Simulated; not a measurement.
# Be7Tl: a trial structure relaxed

Where does this trial cell of Be7Tl go when cell and atoms are let free?

Computed with an electronic-structure code (DFT PBE, scalar-relativistic, plane waves, PAW, unless a step's input says otherwise).

### 1 The starting structure

It takes space group Fm-3m (No. 225, cubic). The conventional cell has a = 6.953 Å, b = 6.953 Å, c = 6.953 Å, α = 90.00°, β = 90.00°, γ = 90.00°. Around Be (site symmetry mmm) lie 10 Be at 2.46 Å and 2 Tl at 2.46 Å. Around Be (site symmetry m-3m) lie 12 Be at 2.46 Å. Around Tl (site symmetry m-3m) lie 12 Be at 2.46 Å.

Coordinates:

```cif
data_structure
_symmetry_space_group_name_H-M 'Fm-3m'
_symmetry_Int_Tables_number 225
_cell_length_a 6.9529
_cell_length_b 6.9529
_cell_length_c 6.9529
_cell_angle_alpha 90.000
_cell_angle_beta 90.000
_cell_angle_gamma 90.000
_cell_volume 336.13
loop_
_atom_site_label
_atom_site_type_symbol
_atom_site_symmetry_multiplicity
_atom_site_Wyckoff_symbol
_atom_site_fract_x
_atom_site_fract_y
_atom_site_fract_z
_atom_site_occupancy
Be1 Be 24 d 0.25000 0.25000 0.00000 1
Be2 Be 4 b 0.50000 0.00000 0.00000 1
Tl1 Tl 4 a 0.00000 0.00000 0.00000 1
```

Recipe of the guess: ordered superstructure of fcc (Fm-3m, No. 225). Lengths come from tabulated atomic sizes and are only a guess.

### 2 The guess as it stands, on a coarse mesh

input.yaml

```yaml
crystal:
  lattice:
    - [0.0, 3.47647033, 3.47647033]
    - [3.47647033, 0.0, 3.47647033]
    - [3.47647033, 3.47647033, 0.0]
  atoms:
    - { symbol: Be, position: [0.0, 0.0, 0.5] }
    - { symbol: Be, position: [0.0, 0.5, 0.0] }
    - { symbol: Be, position: [0.0, 0.5, 0.5] }
    - { symbol: Be, position: [0.5, 0.0, 0.0] }
    - { symbol: Be, position: [0.5, 0.0, 0.5] }
    - { symbol: Be, position: [0.5, 0.5, 0.0] }
    - { symbol: Be, position: [0.5, 0.5, 0.5] }
    - { symbol: Tl, position: [0.0, 0.0, 0.0] }
basis:
  ecutwfc: 420
kpoints:
  mp_grid: { grid: [4, 4, 4] }
hamiltonian:
  xc: pbe
scf:
  occupations: { method: gaussian, width: 0.1 }
  lower_state_search: "off"
output:
  forces: true
  stress: true
  eigenvalues: true
```

Command:

```console
dft run input.yaml --threads 1 --pin off --max-ram 2048MiB --backend cpu --events-out ev --progress --plain --runs-dir out
```

Standard output:

```text
[... 32 lines left out ...]
SCF 1 converged in 6 iterations: F = -12088.736981 eV  dr2 = 8.88e-9
SCF converged after 6 iterations
Free energy (F): -12088.736981 eV
Harris-Foulkes:  -12088.736981 eV  (|F-HF|=1.26e-8)
Internal energy: -12088.713837 eV  (E = F + TS)
E sigma→0 (E₀):  -12088.725409 eV
Entropy (-TS):   -0.023144 eV (-2.893 meV/atom)
Fermi energy:    9.847771 eV
--- Per-component energies (eV) ---
  E_band       = 42.377814
  E_kinetic    = 474.562960
  E_local      = -1120.958402  (includes V_loc(G=0)·N_el)
  E_nonlocal   = 346.045679
  E_hartree    = 456.523561
  E_xc         = -366.395295
  E_vxc        = -284.958033  (∫ρ·V_xc dr)
  E_paw        = -10582.381346  (= ΣΔE_a)
  E_vpaw       = -285.361716  (= ΣTr[D̂ρ^β])
  E_aug_tail   = 0.000027  (compensation charges beyond the density's cutoff)
  E_ewald      = -1296.111022
  E_smearing   = -0.023144  (= −TS)
  E_closure    = 0.000000  (closes the sum)
  Σ components = -12088.736981   (vs F -12088.736981, Δ=0.00e0)
--- Forces (eV/Å), atoms counted from 1 ---
  atom   1  Be     0.00000000     0.00000000    -0.00000000
  atom   2  Be     0.00000000    -0.00000000     0.00000000
  atom   3  Be     0.00000000    -0.00000000    -0.00000000
  atom   4  Be     0.00000000    -0.00000000     0.00000000
  atom   5  Be     0.00000000    -0.00000000    -0.00000000
  atom   6  Be     0.00000000    -0.00000000     0.00000000
  atom   7  Be     0.00000000    -0.00000000    -0.00000000
  atom   8  Tl    -0.00000000     0.00000000     0.00000000
  max |Σ_I F_I| component: 4.27e-31 eV/Å
--- Stress (GPa, compression-positive) ---
        3.850473       0.000000      -0.000000
        0.000000       3.850473       0.000000
        0.000000       0.000000       3.850473
  P = ⅓ Tr σ = 3.8505 GPa (38.505 kbar)
--- Band table (eV; the first three rows and the last of 8) ---
  k-point 0: bands = ["-3.6652", "-3.6652", "-3.6652", "-3.5114", "-3.5114", "-2.4495", "4.7805", "4.7805", "4.7805", "5.1301", "6.6863", "7.1119", "7.1119", "7.1119", "9.3523", "9.3523", "9.3523", "11.9448", "12.9452", "12.9452", "16.0821"]
  k-point 1: bands = ["-3.7040", "-3.6679", "-3.6679", "-3.5337", "-3.5337", "-2.0190", "2.4782", "4.9264", "4.9264", "5.1359", "6.3475", "6.6912", "6.6912", "8.6031", "9.9525", "9.9525", "11.9248", "13.5084", "13.6661", "13.6661", "15.0885"]
  k-point 2: bands = ["-3.7448", "-3.6708", "-3.6708", "-3.5556", "-3.5556", "-1.2489", "0.7627", "5.1278", "5.1278", "5.2689", "5.7625", "6.2661", "6.2661", "11.0382", "11.2575", "11.2575", "11.7042", "12.2505", "12.2505", "16.7135", "16.7135"]
  k-point 7: bands = ["-3.7146", "-3.7146", "-3.6775", "-3.6038", "-3.5504", "-0.7628", "2.0125", "2.0125", "2.3666", "6.8725", "7.0410", "7.3017", "7.3017", "10.9456", "11.2625", "11.2625", "11.6906", "14.5673", "14.7720", "14.7720", "15.0250"]
```

Wall time 1.4 s (1 thread of Arm Neoverse V2, shared host); peak memory 0.31 GiB.

Read-out: pressure 3.9 GPa, largest force 0.00 eV/Å, gap on this mesh none (metal). The relaxation goes to the converged mesh at once.

### 3 Full relaxation

input.yaml, as its differences from that of step 2:

```diff
@@ -17,3 +17,3 @@
 kpoints:
-  mp_grid: { grid: [4, 4, 4] }
+  mp_grid: { grid: [10, 10, 10] }
 hamiltonian:
@@ -22,3 +22,2 @@
   occupations: { method: gaussian, width: 0.1 }
-  lower_state_search: "off"
 output:
@@ -27 +26,6 @@
   eigenvalues: true
+relax:
+  adjacent_minimum: "off"
+  f_tol: 0.01
+  max_steps: 80
+  cell: { stress_tol: 0.05 }
```

Command:

```console
dft run input.yaml --threads 1 --pin off --max-ram 2048MiB --backend cpu --events-out ev --progress --plain --runs-dir out
```

Standard output:

```text
Warning: RAYON_NUM_THREADS=1 ignored (pool sized by the plan → 1); use --threads N
Engine: dft, aarch64-unknown-linux-gnu
Pseudopotentials: kind: paw
Pseudopotential: Be, paw, valence charge 2, recommended cutoff 420 eV (normal), Be.paw
Pseudopotential: Tl, paw, valence charge 13, recommended cutoff 420 eV (normal), Tl.paw
Functional definition: PBE
  parameter kappa = 0.804
  parameter beta = 0.06672455060314922
  exchange = pbe_x(kappa = kappa, mu = beta*pi^2/3)
  correlation = pbe_c(beta = beta)
Crystal: 8 atoms, lattice volume = 84.032 Å³
Basis set: ecut = 420 eV, 1639 PW (Γ), exchange–correlation on 72×72×72 points (8 copies of the dense FFT grid, shifted against one another)
Bands: 22, of which v1, the nominal top of the filled ones, is band 14 counted from 1 (13 counted from 0)
Symmetry: 48 space group operations
Space group: Fm-3m (ITA 225), of the structure as read, at distance tolerance 4.4e-5 Å
k-points: 47 of 1000
Non-local potential: Be, projectors of the file, l = 0: 2, l = 1: 2, l = 2: 1
Non-local potential: Tl, projectors of the file, l = 0: 2, l = 1: 2, l = 2: 2, l = 3: 1
PAW form: soft (Blöchl's): semilocal exchange-correlation on the pseudo side does not see the compensation charge
PAW one-centre angular grid: Be, 110 points (default); XC on 64 Gauss nodes
PAW one-centre angular grid: Tl, 590 points (default); XC on 64 Gauss nodes
Initial density: superposition of atomic densities (neutral atoms: chi_scale 0, normalization atom), corrected by the library's trained network
Initial wavefunctions: pseudopotential atomic-orbital guess
Functional: x = pbe(κ = 0.804, μ = 0.2195149727645171), c = pbe(β = 0.06672455060314922)
SCF iter   1: F=—  HF=-12088.633186 eV  |F-HF|=—  |Δ(HF+E_count)|=         —  Δρ=4.70e-3  dr2=3.49e-2  ethr=1.77e-3  ⟨swp⟩=6.4  Hψ=6054  notcnv=0  defer=7
preconditioner: auto → Kerker (q_TF=auto, 2.258 Å⁻¹)  [metal: Δε(μ)=0.024 eV  Ē_g=11.573 eV  σ=0.100 eV  W_gap=0.14  n_scr=14 (ndim 8)  ℏωp=21.0 eV  f_vac=0.000  D(μ)=2.73/eV (n_scr^D=14)]
SCF iter   2: F=—  HF=-12088.625016 eV  |F-HF|=—  |Δ(HF+E_count)|=   8.17e-3  Δρ=2.61e-3  dr2=1.12e-2  ethr=1.29e-4  ⟨swp⟩=1.0  Hψ=1410  notcnv=0  defer=13
SCF iter   3: F=—  HF=-12088.621572 eV  |F-HF|=—  |Δ(HF+E_count)|=   3.44e-3  Δρ=2.85e-4  dr2=7.47e-5  ethr=4.13e-5  ⟨swp⟩=2.0  Hψ=1230  notcnv=0  defer=13
SCF iter   4: F=—  HF=-12088.621489 eV  |F-HF|=—  |Δ(HF+E_count)|=   8.30e-5  Δρ=6.01e-5  dr2=4.86e-6  ethr=2.77e-7  ⟨swp⟩=2.3  Hψ=1539  notcnv=0  defer=13
SCF iter   5: F=—  HF=-12088.621487 eV  |F-HF|=—  |Δ(HF+E_count)|=   2.47e-6  Δρ=1.46e-5  dr2=2.51e-7  ethr=1.80e-8  ⟨swp⟩=2.6  Hψ=1537  notcnv=0  defer=13
SCF iter   6: F=-12088.621487 eV  HF=-12088.621487 eV  |F-HF|=1.34e-8  |Δ(HF+E_count)|=   2.90e-8  Δρ=4.15e-6  dr2=2.02e-8  ethr=3.70e-10  ⟨swp⟩=8.2  Hψ=5048  notcnv=0
SCF 1 converged in 6 iterations: F = -12088.621487 eV  dr2 = 2.02e-8
relax step   1: F+E_penalty+E_count = -12088.62148681 eV  Δ(F+E_penalty+E_count) = +0.000e0 eV  max|allowed force component| = 6.023e-30 eV/Å  Δτ_max = 0.0000 Å  P = +2.907 GPa  Ω = 84.032 Å³  (6 SCF iters, dr2 threshold 1.00e-7 eV, accepted)
Crystal: 8 atoms, lattice volume = 86.490 Å³
Basis set: ecut = 420 eV, 1687 PW (Γ), exchange–correlation on 72×72×72 points (8 copies of the dense FFT grid, shifted against one another)
Initial density: handed on by an earlier stage of this run
Initial wavefunctions: those handed on with the density
iter 1 solved again at ethr=4.55e-5 eV; its pass at ethr=3.10e-3 eV (dr2=1.23e-2 eV) is discarded
SCF iter   1: F=—  HF=-12088.647194 eV  |F-HF|=—  |Δ(HF+E_count)|=         —  Δρ=2.37e-3  dr2=1.29e-2  ethr=4.55e-5  ⟨swp⟩=1.0  Hψ=5636  notcnv=0
preconditioner: auto → Kerker (q_TF=auto, 2.247 Å⁻¹)  [metal: Δε(μ)=0.033 eV  Ē_g=11.465 eV  σ=0.100 eV  W_gap=0.19  n_scr=14 (ndim 8)  ℏωp=20.7 eV  f_vac=0.000  D(μ)=3.12/eV (n_scr^D=26)]
SCF iter   2: F=—  HF=-12088.643738 eV  |F-HF|=—  |Δ(HF+E_count)|=   3.46e-3  Δρ=1.21e-3  dr2=3.59e-3  ethr=4.55e-5  ⟨swp⟩=1.6  Hψ=1357  notcnv=0
SCF iter   3: F=—  HF=-12088.642432 eV  |F-HF|=—  |Δ(HF+E_count)|=   1.31e-3  Δρ=2.64e-4  dr2=1.20e-4  ethr=1.33e-5  ⟨swp⟩=2.5  Hψ=1571  notcnv=0
SCF iter   4: F=—  HF=-12088.642343 eV  |F-HF|=—  |Δ(HF+E_count)|=   8.91e-5  Δρ=2.93e-5  dr2=7.84e-7  ethr=2.96e-9  ⟨swp⟩=4.9  Hψ=5448  notcnv=0
SCF iter   5: F=-12088.642343 eV  HF=-12088.642343 eV  |F-HF|=3.38e-10  |Δ(HF+E_count)|=   2.86e-7  Δρ=6.09e-6  dr2=1.92e-8  ethr=2.90e-9  ⟨swp⟩=2.4  Hψ=3305  notcnv=0
SCF 2 converged in 5 iterations: F = -12088.642343 eV  dr2 = 1.92e-8
relax step   2: F+E_penalty+E_count = -12088.64234310 eV  Δ(F+E_penalty+E_count) = -2.086e-2 eV  max|allowed force component| = 1.174e-30 eV/Å  Δτ_max = 0.0000 Å  P = -0.016 GPa  Ω = 86.490 Å³  energy of the carried Pulay correction = -8.033e-4 eV  (5 SCF iters, dr2 threshold 8.00e-7 eV, accepted)
Initial wavefunctions: pseudopotential atomic-orbital guess (no wavefunctions were taken with the density)
iter 1 solved again at ethr=7.85e-8 eV; its pass at ethr=3.10e-3 eV (dr2=2.12e-5 eV) is discarded
SCF iter   1: F=—  HF=-12088.643202 eV  |F-HF|=—  |Δ(HF+E_count)|=         —  Δρ=3.27e-5  dr2=1.43e-7  ethr=7.85e-8  ⟨swp⟩=3.0  Hψ=8561  notcnv=0
preconditioner: auto → Kerker (q_TF=auto, 2.247 Å⁻¹)  [metal: Δε(μ)=0.025 eV  Ē_g=11.401 eV  σ=0.100 eV  W_gap=0.14  n_scr=14 (ndim 8)  ℏωp=20.7 eV  f_vac=0.000  D(μ)=3.14/eV (n_scr^D=26)]
SCF iter   2: F=—  HF=-12088.643164 eV  |F-HF|=—  |Δ(HF+E_count)|=   3.86e-5  Δρ=1.71e-5  dr2=3.61e-8  ethr=5.29e-10  ⟨swp⟩=2.1  Hψ=1358  notcnv=0
SCF iter   3: F=—  HF=-12088.643164 eV  |F-HF|=—  |Δ(HF+E_count)|=   1.39e-7  Δρ=3.11e-6  dr2=3.05e-9  ethr=1.34e-10  ⟨swp⟩=2.4  Hψ=1648  notcnv=0
SCF iter   4: F=-12088.643164 eV  HF=-12088.643164 eV  |F-HF|=1.82e-11  |Δ(HF+E_count)|=   3.52e-9  Δρ=2.69e-7  dr2=7.49e-11  ethr=1.00e-12  ⟨swp⟩=3.2  Hψ=4092  notcnv=0
SCF 3 converged in 4 iterations: F = -12088.643164 eV  dr2 = 7.49e-11
relax step   3: F+E_penalty+E_count = -12088.64316400 eV  Δ(F+E_penalty+E_count) = -8.209e-4 eV  max|allowed force component| = 7.930e-31 eV/Å  Δτ_max = 0.0000 Å  P = -0.011 GPa  Ω = 86.490 Å³  stress off target by 1.10e-2 GPa  SCF on the basis re-selected at this cell (its energy is not comparable with the rows above)  (4 SCF iters)
basis re-selected at this cell: Δ(F+E_penalty+E_count) = -8.209e-4 eV, ΔP = +0.005 GPa vs the last step (what re-selecting the basis moved, of the pressure what is left beyond the Pulay correction that the steps carried, after the strain that the cell walked since its last selection, with what the two solves' SCF thresholds leave and, on support functions, any second-order correction that the steps lacked; it is no measure of the basis error at this ecutwfc). This SCF's stress stands 1.10e-2 GPa from its target on what of the cell is left free (relax.cell.stress_tol is 5.00e-2 GPa) and its largest allowed force component is 7.93e-31 eV/Å (relax.f_tol is 1.00e-2 eV/Å): within both
SCF converged after 4 iterations
Free energy (F): -12088.643164 eV
Harris-Foulkes:  -12088.643164 eV  (|F-HF|=1.82e-11)
Internal energy: -12088.627451 eV  (E = F + TS)
E sigma→0 (E₀):  -12088.635307 eV
Entropy (-TS):   -0.015713 eV (-1.964 meV/atom)
Fermi energy:    9.222841 eV
--- Per-component energies (eV) ---
  E_band       = 35.770735
  E_kinetic    = 471.902129
  E_local      = -1136.555570  (includes V_loc(G=0)·N_el)
  E_nonlocal   = 345.092038
  E_hartree    = 461.917579
  E_xc         = -365.028757
  E_vxc        = -283.179575  (∫ρ·V_xc dr)
  E_paw        = -10582.241341  (= ΣΔE_a)
  E_vpaw       = -285.323376  (= ΣTr[D̂ρ^β])
  E_aug_tail   = 0.000029  (compensation charges beyond the density's cutoff)
  E_ewald      = -1283.713557
  E_smearing   = -0.015713  (= −TS)
  E_closure    = -0.000000  (closes the sum)
  Σ components = -12088.643164   (vs F -12088.643164, Δ=0.00e0)
--- Forces (eV/Å), atoms counted from 1 ---
  atom   1  Be     0.00000000    -0.00000000    -0.00000000
  atom   2  Be     0.00000000    -0.00000000     0.00000000
  atom   3  Be     0.00000000     0.00000000    -0.00000000
  atom   4  Be     0.00000000    -0.00000000     0.00000000
  atom   5  Be     0.00000000    -0.00000000    -0.00000000
  atom   6  Be     0.00000000    -0.00000000    -0.00000000
  atom   7  Be     0.00000000    -0.00000000    -0.00000000
  atom   8  Tl    -0.00000000     0.00000000     0.00000000
  max |Σ_I F_I| component: 2.07e-30 eV/Å
--- Stress (GPa, compression-positive) ---
       -0.011023      -0.000000      -0.000000
       -0.000000      -0.011023      -0.000000
       -0.000000      -0.000000      -0.011023
  P = ⅓ Tr σ = -0.0110 GPa (-0.110 kbar)
--- Band table (eV; the first three rows and the last of 47) ---
  k-point 0: bands = ["-3.9164", "-3.9164", "-3.9164", "-3.7672", "-3.7672", "-2.5900", "4.5650", "4.5650", "4.5650", "4.9120", "6.3095", "6.8541", "6.8541", "6.8541", "8.9360", "8.9360", "8.9360", "11.5300", "12.4773", "12.4773", "15.6456", "15.6456"]
  k-point 1: bands = ["-3.9228", "-3.9168", "-3.9168", "-3.7711", "-3.7711", "-2.5209", "3.9095", "4.5870", "4.5870", "4.8916", "6.5257", "6.7688", "6.7688", "7.0339", "9.0364", "9.0364", "9.4085", "11.8268", "12.6573", "12.6573", "15.4280", "15.4280"]
  k-point 2: bands = ["-3.9400", "-3.9178", "-3.9178", "-3.7811", "-3.7811", "-2.3166", "2.8081", "4.6497", "4.6497", "4.8808", "6.2615", "6.5543", "6.5543", "7.8027", "9.3319", "9.3319", "10.6742", "12.6103", "13.0926", "13.0926", "14.8423", "14.8423"]
  k-point 46: bands = ["-3.9698", "-3.9502", "-3.9262", "-3.8525", "-3.7994", "-0.9479", "1.5544", "2.1054", "2.2156", "5.9165", "6.3202", "7.4530", "7.7287", "10.5569", "10.5631", "11.3180", "11.3994", "13.9415", "13.9469", "14.6254", "14.6435", "15.3697"]
--- Relaxed structure (2 steps of the walk, 2 accepted, 1 SCFs on fresh bases) ---
  F+E_penalty+E_count = -12088.64316400 eV   max|allowed force component| = 7.930e-31 eV/Å   (the final SCF, on the basis selected at the relaxed cell)
  cell:  # Å, volume = 86.4904 Å³
    - [1.3375351586350924e-34, 3.5100443453777137, 3.5100443453777137]
    - [3.5100443453777137, 1.1146126321959105e-34, 3.5100443453777137]
    - [3.5100443453777137, 3.5100443453777137, -6.050754289063513e-35]
  atoms:
    - { symbol: Be, position: [1.0694297368337535e-35, 1.0694297368337535e-35, 0.5] }
    - { symbol: Be, position: [0.0, 0.5, 0.0] }
    - { symbol: Be, position: [0.0, 0.5, 0.5] }
    - { symbol: Be, position: [0.5, 0.0, 0.0] }
    - { symbol: Be, position: [0.5, 0.0, 0.5] }
    - { symbol: Be, position: [0.5, 0.5, 0.0] }
    - { symbol: Be, position: [0.5, 0.5, 0.5] }
    - { symbol: Tl, position: [-1.4859628732725813e-34, 1.5090457916923495e-34, 8.050167798894181e-35] }
```

It took 14 s on 1 thread of Arm Neoverse V2, shared host; peak memory 0.39 GiB.

Relaxation path:

| step | energy from step 1 (eV/cell) | largest force component (eV/Å) | pressure (GPa) | volume (Å³) |
| --- | --- | --- | --- | --- |
| 1 | 0.0000 | 0.0000 | 2.91 | 84.03 |
| 2 | -0.0209 | 0.0000 | -0.02 | 86.49 |
| 3 | -0.0217 | 0.0000 | -0.01 | 86.49 |

Step 1 is the start. Step 3 repeats the geometry before it on a plane-wave basis chosen anew for that cell, so its energy need not be comparable with the rows above.

Lengths and angles in the start's conventional setting:

|  | before | after | change |
| --- | --- | --- | --- |
| a (Å) | 6.953 | 7.020 | +1.0 % |
| b (Å) | 6.953 | 7.020 | +1.0 % |
| c (Å) | 6.953 | 7.020 | +1.0 % |
| volume (Å³/atom) | 10.50 | 10.81 | +2.9 % |
| shortest distance (Å) | 2.458 | 2.482 | +1.0 % |
| space group (0.01 Å) | Fm-3m | Fm-3m | same |

The run keeps the 48 symmetry operations of the start, so it could not have lowered the symmetry.

### 4 Results

```
                              quantity                                                                      value
symmetry at the end (tolerance 0.05 Å)                                                space group Fm-3m (No. 225)
                     conventional cell  a = 7.020 Å, b = 7.020 Å, c = 7.020 Å, α = 90.00°, β = 90.00°, γ = 90.00°
                                volume                                                              10.81 Å³/atom
              energy over the elements                                                              +0.61 eV/atom
                       gap on the mesh                                                               none (metal)
```

The space group Fm-3m (No. 225) is kept, and the volume per atom grows by 2.9 % from the first guess. With a positive formation energy it can't be a ground state. No finished test with a distortion of lower symmetry is shown, so the end may be a saddle point. Spin-orbit coupling is left out for Tl.
